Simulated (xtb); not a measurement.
**[CuF2]− (SMILES [F][Cu-][F]) at GFN2-xTB**

What is the vertical electron affinity of [CuF2]− at GFN2-xTB? 

The calculation is run with xtb 6.7.1.

6 further runs of the same task are left out: 6 set aside as unsound or not needed.

**1. The structure to begin with**

[CuF2]− has 3 atoms, charge -1, and is taken as a singlet. As SMILES, `[F][Cu-][F]`. The shape comes from GFN2-xTB, which is rough for such elements, and wasn't checked as a minimum.

Bond lengths: Cu1–F2 1.762 Å, Cu1–F3 1.762 Å. Angles: F2–Cu1–F3 180.0°.

**2. Energy and gradient at GFN2-xTB**

Contents of xcontrol:

```
$chrg -1
$spin 0
$end
```

Contents of mol.coord:

```
$coord
     -0.000264561657     -0.000151178090     -0.000207869874  cu
     -0.032125344119     -0.039816529446      3.329054924708  f
      0.032389905776      0.039967707536     -3.328847054835  f
$end
```

The run is started by

```bash
xtb --gfn 2 -I xcontrol --grad --json -- mol.coord > out.txt 2> xtb.err
```

The program printed (excerpt; [...] marks lines left out):

```text
* xtb version 6.7.1
[...]
          :  # basis functions                  18          :
[...]
          :  # electrons                        26          :
[...]
          :  Hamiltonian                  GFN2-xTB          :
[...]
          :  net charge                         -1          :
          :  unpaired electrons                  0          :
[...]
   *** convergence criteria satisfied after 9 iterations ***
[...]
         ::                     SUMMARY                     ::
         :::::::::::::::::::::::::::::::::::::::::::::::::::::
         :: total energy             -13.684298308154 Eh    ::
         :: gradient norm              0.000401761528 Eh/a0 ::
         :: HOMO-LUMO gap              7.970781720746 eV    ::
         ::.................................................::
         :: SCC energy               -13.687597990539 Eh    ::
         :: -> isotropic ES            0.197113516673 Eh    ::
         :: -> anisotropic ES         -0.000831020955 Eh    ::
         :: -> anisotropic XC         -0.006098536179 Eh    ::
         :: -> dispersion             -0.000834576315 Eh    ::
         :: repulsion energy           0.003299682385 Eh    ::
         :: add. restraining           0.000000000000 Eh    ::
         :: total charge              -1.000000000000 e     ::
         :::::::::::::::::::::::::::::::::::::::::::::::::::::
[...]
        13        2.0000           -0.1036877              -2.8215 (HOMO)
        14                          0.1892332               5.1493 (LUMO)
[...]
     #   Z          covCN         q      C6AA      α(0)
     1  29 cu       1.387     0.112   147.575    27.662
     2   9 f        0.694    -0.556    15.674     4.674
     3   9 f        0.694    -0.556    15.673     4.674
[...]
     #   Z sym  total        # sym  WBO       # sym  WBO       # sym  WBO
 ---------------------------------------------------------------------------
     1  29 cu   1.449 --     3 f    0.725     2 f    0.724
     2   9 f    0.732 --     1 cu   0.724
     3   9 f    0.732 --     1 cu   0.725
 ---------------------------------------------------------------------------
[...]
molecular dipole:
                 x           y           z       tot (Debye)
 q only:       -0.000      -0.000      -0.000
   full:       -0.000      -0.000      -0.001       0.002
molecular quadrupole (traceless):
[...]
          | TOTAL ENERGY              -13.684298308154 Eh   |
          | GRADIENT NORM               0.000401761528 Eh/α |
          | HOMO-LUMO GAP               7.970781720746 eV   |
           -------------------------------------------------
[...]
```

Standard error:

```text
normal termination of xtb
```

Wall time 0.034 s (1 thread of Intel Xeon 6975P-C (Granite Rapids), shared host).

**3. Doublet [CuF2]2−: a single-point energy at GFN2-xTB**

Contents of start.xyz:

```xyz
3
start
Cu    -0.00014    -0.00008    -0.00011
F     -0.01700    -0.02107     1.76166
F      0.01714     0.02115    -1.76155
```

The run is started by

```bash
xtb start.xyz --gfn 2 -c -2 --uhf 1 --sp --json -v > xtb.out 2> xtb.err
```

The program printed (excerpt; [...] marks lines left out):

```text
* xtb version 6.7.1
[...]
          :  # basis functions                  18          :
[...]
          :  # electrons                        27          :
[...]
          :  Hamiltonian                  GFN2-xTB          :
[...]
          :  net charge                         -2          :
          :  unpaired electrons                  1          :
[...]
   *** convergence criteria satisfied after 13 iterations ***
[...]
         ::                     SUMMARY                     ::
         :::::::::::::::::::::::::::::::::::::::::::::::::::::
         :: total energy             -13.436828035422 Eh    ::
         :: gradient norm              0.003423049888 Eh/a0 ::
         :: HOMO-LUMO gap              0.000004804070 eV    ::
         ::.................................................::
         :: HOMO orbital eigv.         7.964024841578 eV    ::
         :: LUMO orbital eigv.         7.964029645648 eV    ::
         ::.................................................::
         :: SCC energy               -13.440127717807 Eh    ::
         :: -> isotropic ES            0.480023380039 Eh    ::
         :: -> anisotropic ES         -0.010138662945 Eh    ::
         :: -> anisotropic XC         -0.019182133931 Eh    ::
         :: -> dispersion             -0.000878341209 Eh    ::
         :: repulsion energy           0.003299682385 Eh    ::
         :: add. restraining           0.000000000000 Eh    ::
         :: total charge              -2.000000000000 e     ::
[...]
        14        0.5000            0.2926725               7.9640 (HOMO)
        15        0.5000            0.2926727               7.9640 (LUMO)
[...]
     #   Z          covCN         q      C6AA      α(0)
     1  29 Cu       1.387    -0.872   165.041    29.253
     2   9 F        0.694    -0.564    15.789     4.692
     3   9 F        0.694    -0.564    15.788     4.691
[...]
molecular dipole:
                 x           y           z       tot (Debye)
 q only:        0.000       0.000      -0.000
   full:        0.002       0.001      -0.001       0.007
molecular quadrupole (traceless):
[...]
          | TOTAL ENERGY              -13.436828035422 Eh   |
          | GRADIENT NORM               0.003423049888 Eh/α |
          | HOMO-LUMO GAP               0.000004804070 eV   |
           -------------------------------------------------
[...]
```

Standard error:

```text
normal termination of xtb
```

Wall time 0.034 s (1 thread of Intel Xeon 6975P-C (Granite Rapids), shared host).

**4. Outcome**

Level: GFN2-xTB.

| quantity | value |
| --- | --- |
| singlet [CuF2]−: total energy | -13.68430 Eh |
| singlet [CuF2]−: HOMO energy | -2.82 eV |
| singlet [CuF2]−: LUMO energy | 5.15 eV |
| singlet [CuF2]−: HOMO–LUMO gap | 7.97 eV |
| singlet [CuF2]−: dispersion energy | -2.19 kJ/mol |
| singlet [CuF2]−: largest force on an atom | 0.016 eV/Å |
| singlet [CuF2]−: mean polarisability (D4 model) | 37.0 bohr³ |
| doublet [CuF2]2−: total energy | -13.43683 Eh |
| doublet [CuF2]2−: HOMO energy (partly filled) | 7.96 eV |
| doublet [CuF2]2−: LUMO energy | 7.96 eV |
| doublet [CuF2]2−: dispersion energy | -2.31 kJ/mol |
| doublet [CuF2]2−: mean polarisability (D4 model) | 38.6 bohr³ |
| vertical electron affinity (to the doublet dianion) | -6.734 eV |

The dianion lies 6.73 eV (650 kJ/mol) above the anion: the electron isn't bound at this level. The HOMO (doublet [CuF2]2−) lies at positive energy, 7.96 eV: the electron is unbound at this level or held by a compact basis; values depend on the basis.
